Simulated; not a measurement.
This was printed by a script on the program, Python API, for a ladder of methods at one geometry of H7OPSi2, SMILES O[SiH2][SiH2]P. What did the script look like? Level of theory (for the species named): MP2, cc-pVDZ basis, multiplicity 1. The script varies method: mp2, ccsd, ccsd_t.

```yaml
atoms:
  - { symbol: O, position_ang: [1.4984, 0.9058, -1.2097] }
  - { symbol: Si, position_ang: [1.1739, 0.4507, 0.4129] }
  - { symbol: Si, position_ang: [-0.5407, -0.9802, 0.4577] }
  - { symbol: P, position_ang: [-2.3163, -0.0242, -0.4402] }
  - { symbol: H, position_ang: [1.7606, 0.0628, -1.6583] }
  - { symbol: H, position_ang: [2.3634, -0.1896, 0.9938] }
  - { symbol: H, position_ang: [0.8265, 1.6461, 1.1951] }
  - { symbol: H, position_ang: [-0.8332, -1.3503, 1.8503] }
  - { symbol: H, position_ang: [-0.1914, -2.1839, -0.3109] }
  - { symbol: H, position_ang: [-2.1520, 1.2077, 0.3121] }
  - { symbol: H, position_ang: [-1.5891, 0.4552, -1.6028] }
```

```console
$ python methods_h7opsi2.py
Hartree-Fock reference -997.563335 Ha
mp2      total -998.081786 Ha  correlation  -14.1078 eV  (86.7 % of the last)
ccsd     total -998.145852 Ha  correlation  -15.8511 eV  (97.4 % of the last)
ccsd_t   total -998.161396 Ha  correlation  -16.2740 eV  (100.0 % of the last)
```

The script that was run (others could print the same):

Script `methods_h7opsi2.py`:
```python
import dft as az

system = (
    az.Crystal.molecule()
    .atom("O", (1.4984, 0.9058, -1.2097))
    .atom("Si", (1.1739, 0.4507, 0.4129))
    .atom("Si", (-0.5407, -0.9802, 0.4577))
    .atom("P", (-2.3163, -0.0242, -0.4402))
    .atom("H", (1.7606, 0.0628, -1.6583))
    .atom("H", (2.3634, -0.1896, 0.9938))
    .atom("H", (0.8265, 1.6461, 1.1951))
    .atom("H", (-0.8332, -1.3503, 1.8503))
    .atom("H", (-0.1914, -2.1839, -0.3109))
    .atom("H", (-2.152, 1.2077, 0.3121))
    .atom("H", (-1.5891, 0.4552, -1.6028))
)

job = system.calculation().basis(gaussian="cc-pVDZ")

methods = ["mp2", "ccsd", "ccsd_t"]
reports = [job.correlation(m).run().report for m in methods]
print(f"Hartree-Fock reference {reports[0]['reference_energy_ev'] / 27.211386246:.6f} Ha")
best = reports[-1]["free_energy_ev"] - reports[-1]["reference_energy_ev"]
for method, each in zip(methods, reports):
    gained = each["free_energy_ev"] - each["reference_energy_ev"]
    print(f"{method:8s} total {each['free_energy_ev'] / 27.211386246:.6f} Ha  correlation {gained:9.4f} eV  ({100 * gained / best:.1f} % of the last)")
```

Notes:
- Total energies depend on the basis set; only differences at equal settings carry meaning.
- The geometry is a force-field or estimated start, not a minimum of this method, and the basis set is short of its limit. A lower total doesn't mark the better method: functionals have no common bound, and MP2 and coupled cluster aren't variational.
- Inner cores stay frozen, so this is valence correlation.
- For Al to Cl the sets with a tight d function, cc-pV(X+d)Z, are usual.
- Timing: 22 s on 1 thread of Arm Neoverse V1, with other jobs on the host, peak memory 0.45 GiB.

(Lines on the test bed's own set-up are left out of the output.)
